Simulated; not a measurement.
# P2C: what a guessed cell relaxes into, part 2 of 2

The task: take a trial cell of P2C to zero force and stress.

DFT PBE, scalar-relativistic, plane waves, PAW.

### 5 Spin check on a coarse mesh

input.yaml reads:

```yaml
crystal:
  lattice:
    - [0.0, 2.6546157992, 2.6546157992]
    - [2.6546157992, 0.0, 2.6546157992]
    - [2.6546157992, 2.6546157992, 0.0]
  atoms:
    - { symbol: P, position: [0.25, 0.25, 0.25] }
    - { symbol: P, position: [0.75, 0.75, 0.75] }
    - { symbol: C, position: [0.0, 0.0, 0.0], spin: 1.0 }
basis:
  ecutwfc: 420
kpoints:
  mp_grid: { grid: [6, 6, 6] }
hamiltonian:
  xc: pbe
scf:
  occupations: { method: gaussian, width: 0.1 }
  lower_state_search: "off"
output:
  forces: true
  stress: true
  eigenvalues: true
  populations: true
magnetization:
  spin_polarized: true
```

Started as:

```sh
$ dft run input.yaml --threads 1 --pin off --max-ram 2560MiB --backend cpu --events-out ev --progress --plain --runs-dir out
```

Log, shortened:

```text
[...]
SCF converged after 16 iterations
Magnetization: 0.0000 μB (7.0000 up, 7.0000 down)
Absolute magnetization: 0.0000 μB (∫|ρ↑−ρ↓|, with the PAW one-centre terms)
Spin contamination: 0.0000 ħ² per cell (⟨S²⟩ above its minimum at these occupations)
Per-site moments (μB) at R_I (Å): [(1.9731794336929644e-7, 0.9483229467503262), (1.9731794334217264e-7, 0.9483229467503262), (1.2837150316025935e-7, 0.9483229467503262)]
[...]
       -0.000000       0.000000      -0.105990
  P = ⅓ Tr σ = -0.1060 GPa (-1.060 kbar)
--- Band table (eV; the first three rows and the last of 32) ---
  k-point 0 ↑: bands = ["-6.5000", "5.8144", "6.3014", "7.2164", "7.2164", "7.2164", "7.5782", "7.5782", "7.5782", "13.9999", "13.9999", "13.9999"]
[...]
--- Löwdin populations: 3 sites ---
  site symbol       q [e]    m [muB]
     0      P      4.5948     0.0000
     1      P      4.5948     0.0000
     2      C      4.5432     0.0000
  spilling = 0.019079 (of n_electrons = 14.000000)
```

Run time: 3.3 s. Hardware: 1 thread of Intel Xeon at 2.70GHz, shared host; peak memory 0.3 GiB.

By site:

| atom | Löwdin electrons |
| --- | --- |
| P1 | 4.59 |
| P2 | 4.59 |
| C3 | 4.54 |

The Löwdin counts miss 0.27 of the 14 electrons, which the atomic orbitals do not span, so they are no charges.

The same cell is solved with trial moments on C. The largest site moment that stays is 0.00 μB and the cell's total 0.00 μB. The workflow keeps spin only above 0.25 μB on a site, so the next run goes without spin.

### 6 Full relaxation

The end of the coarse run is made exact in the group found at a tolerance of 0.06 Å and reduced to its primitive cell.

input.yaml reads:

```yaml
crystal:
  lattice:
    - [0.0, 2.6546157992, 2.6546157992]
    - [2.6546157992, 0.0, 2.6546157992]
    - [2.6546157992, 2.6546157992, 0.0]
  atoms:
    - { symbol: P, position: [0.25, 0.25, 0.25] }
    - { symbol: P, position: [0.75, 0.75, 0.75] }
    - { symbol: C, position: [0.0, 0.0, 0.0] }
basis:
  ecutwfc: 420
kpoints:
  mp_grid: { grid: [16, 16, 16] }
hamiltonian:
  xc: pbe
scf:
  occupations: { method: gaussian, width: 0.1 }
output:
  forces: true
  stress: true
  eigenvalues: true
relax:
  adjacent_minimum: "off"
  f_tol: 0.01
  max_steps: 80
  cell: { stress_tol: 0.05 }
```

Started as:

```sh
$ dft run input.yaml --threads 1 --pin off --max-ram 2560MiB --backend cpu --events-out ev --progress --plain --runs-dir out
```

Log:

```text
Warning: RAYON_NUM_THREADS=1 ignored (pool sized by the plan → 1); use --threads N
Engine: dft, x86_64-unknown-linux-gnu
Pseudopotentials: kind: paw
Pseudopotential: P, paw, valence charge 5, recommended cutoff 420 eV (normal), P.paw
Pseudopotential: C, paw, valence charge 4, recommended cutoff 420 eV (normal), C.paw
Functional definition: PBE
  parameter kappa = 0.804
  parameter beta = 0.06672455060314922
  exchange = pbe_x(kappa = kappa, mu = beta*pi^2/3)
  correlation = pbe_c(beta = beta)
Crystal: 3 atoms, lattice volume = 37.414 Å³
Basis set: ecut = 420 eV, 725 PW (Γ), exchange–correlation on 54×54×54 points (8 copies of the dense FFT grid, shifted against one another)
Bands: 11, of which v1, the nominal top of the filled ones, is band 7 counted from 1 (6 counted from 0)
Symmetry: 48 space group operations
Space group: Fm-3m (ITA 225), of the structure as read, at distance tolerance 3.3e-5 Å
k-points: 145 of 4096
Non-local potential: P, projectors of the file, l = 0: 2, l = 1: 2, l = 2: 2
Non-local potential: C, projectors of the file, l = 0: 2, l = 1: 2, l = 2: 1
PAW form: soft (Blöchl's): semilocal exchange-correlation on the pseudo side does not see the compensation charge
PAW one-centre angular grid: P, 110 points (default); XC on 64 Gauss nodes
PAW one-centre angular grid: C, 110 points (default); XC on 64 Gauss nodes
Initial density: superposition of atomic densities (neutral atoms: chi_scale 0, normalization atom), corrected by the library's trained network
Initial wavefunctions: pseudopotential atomic-orbital guess
Functional: x = pbe(κ = 0.804, μ = 0.2195149727645171), c = pbe(β = 0.06672455060314922)
SCF iter   1: F=—  HF=-1756.753880 eV  |F-HF|=—  |Δ(HF+E_count)|=         —  Δρ=4.44e-3  dr2=1.19e-2  ethr=1.77e-3  ⟨swp⟩=5.5  Hψ=11001  notcnv=0
preconditioner: auto → none  [metal: Δε(μ)=0.010 eV  Ē_g=9.469 eV  σ=0.100 eV  W_gap=0.06  n_scr=8 (ndim 8)  ℏωp=22.7 eV  f_vac=0.000  D(μ)=1.49/eV (n_scr^D=14)  sad-step TF]
SCF iter   2: F=—  HF=-1756.752465 eV  |F-HF|=—  |Δ(HF+E_count)|=   1.41e-3  Δρ=2.86e-3  dr2=5.07e-3  ethr=8.50e-5  ⟨swp⟩=1.0  Hψ=2761  notcnv=0
SCF iter   3: F=—  HF=-1756.751461 eV  |F-HF|=—  |Δ(HF+E_count)|=   1.00e-3  Δρ=3.13e-4  dr2=4.67e-5  ethr=3.62e-5  ⟨swp⟩=2.5  Hψ=2443  notcnv=0
SCF iter   4: F=—  HF=-1756.751461 eV  |F-HF|=—  |Δ(HF+E_count)|=   1.10e-7  Δρ=6.13e-5  dr2=1.99e-6  ethr=3.34e-7  ⟨swp⟩=2.4  Hψ=2509  notcnv=0
iter 5 did not close the SCF: its close was put off for the readings that it lacked (scf_convergence_deferred on its scf_iter line)
SCF iter   5: F=-1756.751461 eV  HF=-1756.751461 eV  |F-HF|=2.29e-8  |Δ(HF+E_count)|=   2.53e-7  Δρ=9.49e-6  dr2=3.96e-8  ethr=1.42e-8  ⟨swp⟩=2.4  Hψ=2435  notcnv=0
SCF iter   6: F=-1756.751461 eV  HF=-1756.751461 eV  |F-HF|=3.42e-10  |Δ(HF+E_count)|=   1.64e-9  Δρ=1.49e-6  dr2=7.98e-10  ethr=2.83e-10  ⟨swp⟩=2.8  Hψ=6008  notcnv=0
SCF 1 converged in 6 iterations: F = -1756.751461 eV  dr2 = 7.98e-10
relax step   1: F+E_penalty+E_count = -1756.75146053 eV  Δ(F+E_penalty+E_count) = +0.000e0 eV  max|allowed force component| = 3.084e-17 eV/Å  Δτ_max = 0.0000 Å  P = +0.776 GPa  Ω = 37.414 Å³  (6 SCF iters, dr2 threshold 1.00e-7 eV, accepted)
Crystal: 3 atoms, lattice volume = 37.571 Å³
Initial density: handed on by an earlier stage of this run
Initial wavefunctions: those handed on with the density
iter 1 solved again at ethr=4.07e-7 eV; its pass at ethr=3.10e-3 eV (dr2=5.69e-5 eV) is discarded
SCF iter   1: F=—  HF=-1756.751905 eV  |F-HF|=—  |Δ(HF+E_count)|=         —  Δρ=3.03e-4  dr2=5.47e-5  ethr=4.07e-7  ⟨swp⟩=2.5  Hψ=11953  notcnv=0
preconditioner: auto → none  [metal: Δε(μ)=0.010 eV  Ē_g=9.443 eV  σ=0.100 eV  W_gap=0.06  n_scr=8 (ndim 8)  ℏωp=22.7 eV  f_vac=0.000  D(μ)=1.43/eV (n_scr^D=14)]
SCF iter   2: F=—  HF=-1756.751895 eV  |F-HF|=—  |Δ(HF+E_count)|=   1.07e-5  Δρ=9.77e-5  dr2=5.42e-6  ethr=3.91e-7  ⟨swp⟩=1.4  Hψ=1866  notcnv=0
iter 3 did not close the SCF: its close was put off for the readings that it lacked (scf_convergence_deferred on its scf_iter line)
SCF iter   3: F=-1756.751894 eV  HF=-1756.751894 eV  |F-HF|=2.12e-8  |Δ(HF+E_count)|=   9.51e-7  Δρ=1.09e-5  dr2=1.72e-8  ethr=3.87e-8  ⟨swp⟩=2.4  Hψ=2269  notcnv=0
iter 4 did not close the SCF: its close was put off for the readings that it lacked (scf_convergence_deferred on its scf_iter line)
SCF iter   4: F=-1756.751894 eV  HF=-1756.751894 eV  |F-HF|=1.32e-10  |Δ(HF+E_count)|=   2.53e-8  Δρ=7.21e-7  dr2=2.23e-10  ethr=1.23e-10  ⟨swp⟩=2.2  Hψ=2619  notcnv=0
iter 5 did not close the SCF: its close was put off for the readings that it lacked (scf_convergence_deferred on its scf_iter line)
SCF iter   5: F=-1756.751894 eV  HF=-1756.751894 eV  |F-HF|=1.36e-12  |Δ(HF+E_count)|=  4.77e-12  Δρ=4.87e-8  dr2=6.23e-13  ethr=1.59e-12  ⟨swp⟩=2.6  Hψ=2449  notcnv=0
SCF iter   6: F=-1756.751894 eV  HF=-1756.751894 eV  |F-HF|=9.09e-13  |Δ(HF+E_count)|=  1.82e-12  Δρ=4.79e-9  dr2=7.53e-15  ethr=1.00e-12  ⟨swp⟩=1.0  Hψ=3791  notcnv=0
SCF 2 converged in 6 iterations: F = -1756.751894 eV  dr2 = 7.53e-15
relax step   2: F+E_penalty+E_count = -1756.75189373 eV  Δ(F+E_penalty+E_count) = -4.332e-4 eV  max|allowed force component| = 6.630e-16 eV/Å  Δτ_max = 0.0000 Å  P = +0.372 GPa  Ω = 37.571 Å³  energy of the carried Pulay correction = -1.290e-4 eV  (6 SCF iters, dr2 threshold 3.00e-7 eV, accepted)
Crystal: 3 atoms, lattice volume = 37.717 Å³
iter 1 solved again at ethr=3.37e-7 eV; its pass at ethr=3.10e-3 eV (dr2=4.71e-5 eV) is discarded
SCF iter   1: F=—  HF=-1756.751954 eV  |F-HF|=—  |Δ(HF+E_count)|=         —  Δρ=2.75e-4  dr2=4.53e-5  ethr=3.37e-7  ⟨swp⟩=2.5  Hψ=12002  notcnv=0
preconditioner: auto → none  [metal: Δε(μ)=0.017 eV  Ē_g=9.424 eV  σ=0.100 eV  W_gap=0.09  n_scr=8 (ndim 8)  ℏωp=22.6 eV  f_vac=0.000  D(μ)=1.42/eV (n_scr^D=14)]
SCF iter   2: F=—  HF=-1756.751945 eV  |F-HF|=—  |Δ(HF+E_count)|=   8.77e-6  Δρ=8.93e-5  dr2=4.54e-6  ethr=3.23e-7  ⟨swp⟩=1.4  Hψ=1872  notcnv=0
iter 3 did not close the SCF: its close was put off for the readings that it lacked (scf_convergence_deferred on its scf_iter line)
SCF iter   3: F=-1756.751944 eV  HF=-1756.751944 eV  |F-HF|=1.69e-8  |Δ(HF+E_count)|=   7.68e-7  Δρ=1.01e-5  dr2=1.53e-8  ethr=3.24e-8  ⟨swp⟩=2.4  Hψ=2275  notcnv=0
iter 4 did not close the SCF: its close was put off for the readings that it lacked (scf_convergence_deferred on its scf_iter line)
SCF iter   4: F=-1756.751944 eV  HF=-1756.751944 eV  |F-HF|=3.69e-10  |Δ(HF+E_count)|=   2.15e-8  Δρ=9.96e-7  dr2=4.91e-10  ethr=1.09e-10  ⟨swp⟩=2.2  Hψ=2593  notcnv=0
iter 5 did not close the SCF: its close was put off for the readings that it lacked (scf_convergence_deferred on its scf_iter line)
SCF iter   5: F=-1756.751944 eV  HF=-1756.751944 eV  |F-HF|=2.27e-13  |Δ(HF+E_count)|=  7.53e-11  Δρ=4.57e-8  dr2=3.57e-13  ethr=3.51e-12  ⟨swp⟩=2.4  Hψ=2402  notcnv=0
SCF iter   6: F=-1756.751944 eV  HF=-1756.751944 eV  |F-HF|=4.55e-13  |Δ(HF+E_count)|=    0.00e0  Δρ=5.85e-9  dr2=1.17e-14  ethr=1.00e-12  ⟨swp⟩=1.0  Hψ=3781  notcnv=0
SCF 3 converged in 6 iterations: F = -1756.751944 eV  dr2 = 1.17e-14
relax step   3: F+E_penalty+E_count = -1756.75194424 eV  Δ(F+E_penalty+E_count) = -5.050e-5 eV  max|allowed force component| = 5.027e-16 eV/Å  Δτ_max = 0.0000 Å  P = +0.002 GPa  Ω = 37.717 Å³  energy of the carried Pulay correction = -2.480e-4 eV  (6 SCF iters, dr2 threshold 3.00e-7 eV, accepted)
Initial wavefunctions: pseudopotential atomic-orbital guess (no wavefunctions were taken with the density)
iter 1 solved again at ethr=8.69e-8 eV; its pass at ethr=3.10e-3 eV (dr2=1.22e-5 eV) is discarded
SCF iter   1: F=—  HF=-1756.752185 eV  |F-HF|=—  |Δ(HF+E_count)|=         —  Δρ=1.90e-5  dr2=2.83e-8  ethr=8.69e-8  ⟨swp⟩=3.1  Hψ=15923  notcnv=0
preconditioner: auto → none  [metal: Δε(μ)=0.016 eV  Ē_g=9.424 eV  σ=0.100 eV  W_gap=0.09  n_scr=8 (ndim 8)  ℏωp=22.6 eV  f_vac=0.000  D(μ)=1.42/eV (n_scr^D=14)]
SCF iter   2: F=—  HF=-1756.752186 eV  |F-HF|=—  |Δ(HF+E_count)|=   7.90e-7  Δρ=9.30e-6  dr2=4.57e-9  ethr=2.02e-10  ⟨swp⟩=2.3  Hψ=2587  notcnv=0
SCF iter   3: F=—  HF=-1756.752186 eV  |F-HF|=—  |Δ(HF+E_count)|=   1.53e-8  Δρ=1.18e-6  dr2=9.54e-11  ethr=3.27e-11  ⟨swp⟩=2.0  Hψ=2562  notcnv=0
iter 4 did not close the SCF: its close was put off for the readings that it lacked (scf_convergence_deferred on its scf_iter line)
SCF iter   4: F=-1756.752186 eV  HF=-1756.752186 eV  |F-HF|=4.55e-13  |Δ(HF+E_count)|=  2.65e-10  Δρ=5.20e-8  dr2=1.21e-12  ethr=1.00e-12  ⟨swp⟩=2.6  Hψ=2686  notcnv=0
iter 5 did not close the SCF: its close was put off for the readings that it lacked (scf_convergence_deferred on its scf_iter line)
SCF iter   5: F=-1756.752186 eV  HF=-1756.752186 eV  |F-HF|=0.00e0  |Δ(HF+E_count)|=  2.27e-13  Δρ=1.47e-8  dr2=5.27e-14  ethr=1.00e-12  ⟨swp⟩=1.0  Hψ=1595  notcnv=0
iter 6 did not close the SCF: its close was put off for the readings that it lacked (scf_convergence_deferred on its scf_iter line)
SCF iter   6: F=-1756.752186 eV  HF=-1756.752186 eV  |F-HF|=2.27e-13  |Δ(HF+E_count)|=    0.00e0  Δρ=9.58e-10  dr2=2.37e-16  ethr=1.00e-12  ⟨swp⟩=1.0  Hψ=1595  notcnv=0
iter 7 did not close the SCF: its close was put off for the readings that it lacked (scf_convergence_deferred on its scf_iter line)
SCF iter   7: F=-1756.752186 eV  HF=-1756.752186 eV  |F-HF|=0.00e0  |Δ(HF+E_count)|=  6.82e-13  Δρ=1.86e-10  dr2=4.55e-18  ethr=1.00e-12  ⟨swp⟩=1.0  Hψ=1595  notcnv=0
SCF iter   8: F=-1756.752186 eV  HF=-1756.752186 eV  |F-HF|=0.00e0  |Δ(HF+E_count)|=  4.55e-13  Δρ=2.22e-11  dr2=2.24e-19  ethr=1.00e-12  ⟨swp⟩=1.4  Hψ=3977  notcnv=0
SCF 4 converged in 8 iterations: F = -1756.752186 eV  dr2 = 2.24e-19
relax step   4: F+E_penalty+E_count = -1756.75218617 eV  Δ(F+E_penalty+E_count) = -2.419e-4 eV  max|allowed force component| = 5.644e-16 eV/Å  Δτ_max = 0.0000 Å  P = +0.014 GPa  Ω = 37.717 Å³  stress off target by 1.43e-2 GPa  SCF on the basis re-selected at this cell (its energy is not comparable with the rows above)  (8 SCF iters)
basis re-selected at this cell: Δ(F+E_penalty+E_count) = -2.419e-4 eV, ΔP = +0.012 GPa vs the last step (what re-selecting the basis moved, of the pressure what is left beyond the Pulay correction that the steps carried, after the strain that the cell walked since its last selection, with what the two solves' SCF thresholds leave and, on support functions, any second-order correction that the steps lacked; it is no measure of the basis error at this ecutwfc). This SCF's stress stands 1.43e-2 GPa from its target on what of the cell is left free (relax.cell.stress_tol is 5.00e-2 GPa) and its largest allowed force component is 5.64e-16 eV/Å (relax.f_tol is 1.00e-2 eV/Å): within both
SCF converged after 8 iterations
Free energy (F): -1756.752186 eV
Harris-Foulkes:  -1756.752186 eV  (|F-HF|=0.00e0)
Internal energy: -1756.745089 eV  (E = F + TS)
E sigma→0 (E₀):  -1756.748638 eV
Entropy (-TS):   -0.007097 eV (-2.366 meV/atom)
Fermi energy:    10.503920 eV
--- Per-component energies (eV) ---
  E_band       = 51.343941
  E_kinetic    = 219.247783
  E_local      = -128.159769  (includes V_loc(G=0)·N_el)
  E_nonlocal   = 95.233054
  E_hartree    = 31.559794
  E_xc         = -169.118331
  E_vxc        = -178.856954  (∫ρ·V_xc dr)
  E_paw        = -1235.794660  (= ΣΔE_a)
  E_vpaw       = -19.239769  (= ΣTr[D̂ρ^β])
  E_aug_tail   = 0.000009  (compensation charges beyond the density's cutoff)
  E_ewald      = -569.712968
  E_smearing   = -0.007097  (= −TS)
  E_closure    = 0.000000  (closes the sum)
  Σ components = -1756.752186   (vs F -1756.752186, Δ=0.00e0)
--- Forces (eV/Å), atoms counted from 1 ---
  atom   1  P      0.00000000    -0.00000000    -0.00000000
  atom   2  P      0.00000000     0.00000000     0.00000000
  atom   3  C     -0.00000000     0.00000000    -0.00000000
  max |Σ_I F_I| component: 1.57e-16 eV/Å
--- Stress (GPa, compression-positive) ---
        0.014290      -0.000000      -0.000000
       -0.000000       0.014290      -0.000000
       -0.000000      -0.000000       0.014290
  P = ⅓ Tr σ = 0.0143 GPa (0.143 kbar)
--- Band table (eV; the first three rows and the last of 145) ---
  k-point 0: bands = ["-6.5398", "5.6178", "6.1524", "7.1435", "7.1435", "7.1435", "7.4656", "7.4656", "7.4656", "13.8535", "13.8535"]
  k-point 1: bands = ["-6.4862", "5.0993", "5.6828", "6.8310", "6.8310", "7.1279", "7.7999", "7.7999", "8.5470", "13.5726", "13.5726"]
  k-point 2: bands = ["-6.3258", "3.8716", "5.2257", "6.4463", "6.4463", "7.6399", "8.2267", "8.2267", "9.9116", "13.1132", "13.1132"]
  k-point 144: bands = ["-1.9094", "-1.1186", "-1.1186", "2.4316", "8.2140", "8.2140", "9.6535", "11.0624", "14.5149", "14.5149", "15.5884"]
--- Relaxed structure (3 steps of the walk, 3 accepted, 1 SCFs on fresh bases) ---
  F+E_penalty+E_count = -1756.75218617 eV   max|allowed force component| = 5.644e-16 eV/Å   (the final SCF, on the basis selected at the relaxed cell)
  cell:  # Å, volume = 37.7167 Å³
    - [5.350140634540372e-34, 2.661753297681124, 2.661753297681124]
    - [2.661753297681124, -3.0572232197373556e-34, 2.661753297681124]
    - [2.661753297681124, 2.661753297681124, 3.6941447238493026e-33]
  atoms:
    - { symbol: P, position: [0.25, 0.25, 0.25] }
    - { symbol: P, position: [0.7499999999999999, 0.7499999999999999, 0.7499999999999999] }
    - { symbol: C, position: [1.393695011834232e-34, -4.050091559469473e-34, -4.5406873182669746e-35] }
```

Run time: 15 s. Hardware: 1 thread of Intel Xeon at 2.70GHz, shared host; peak memory 0.38 GiB.

Relaxation path:

```
step  E - E(step 1) (eV/cell)  largest force component (eV/Å)  pressure (GPa)  volume (Å³)
   1                   0.0000                          0.0000            0.78        37.41
   2                  -0.0004                          0.0000            0.37        37.57
   3                  -0.0005                          0.0000            0.00        37.72
   4                  -0.0007                          0.0000            0.01        37.72
```

Step 1 is the start. Step 4 repeats the geometry before it on a plane-wave basis chosen anew for that cell, so its energy need not be comparable with the rows above.

Lengths and angles in the start's conventional setting:

|  | before | after | change |
| --- | --- | --- | --- |
| a (Å) | 5.309 | 5.324 | +0.3 % |
| b (Å) | 5.309 | 5.324 | +0.3 % |
| c (Å) | 5.309 | 5.324 | +0.3 % |
| volume (Å³/atom) | 12.47 | 12.57 | +0.8 % |
| shortest distance (Å) | 2.299 | 2.305 | +0.3 % |
| space group (0.01 Å) | Fm-3m | Fm-3m | same |

Forces and stress were held to the start's 48 operations: a distortion of lower symmetry was not tested.

### 7 Summary of results

The summary covers parts 1 to 2. Changes of volume or cell count from the first structure of part 1.

| quantity | value |
| --- | --- |
| symmetry at the end (tolerance 0.05 Å) | space group Fm-3m (No. 225) |
| conventional cell | a = 5.324 Å, b = 5.324 Å, c = 5.324 Å, α = 90.00°, β = 90.00°, γ = 90.00° |
| volume | 12.57 Å³/atom |
| energy over the elements, black P | +1.85 eV/atom |
| gap on the mesh | none (metal) |

In words: The space group Fm-3m (No. 225) is kept, and the volume per atom shrinks by 22.0 % from the first guess. With a positive formation energy it can't be a ground state. No finished test with a distortion of lower symmetry is shown, so the end may be a saddle point. Other magnetic orders were not searched.
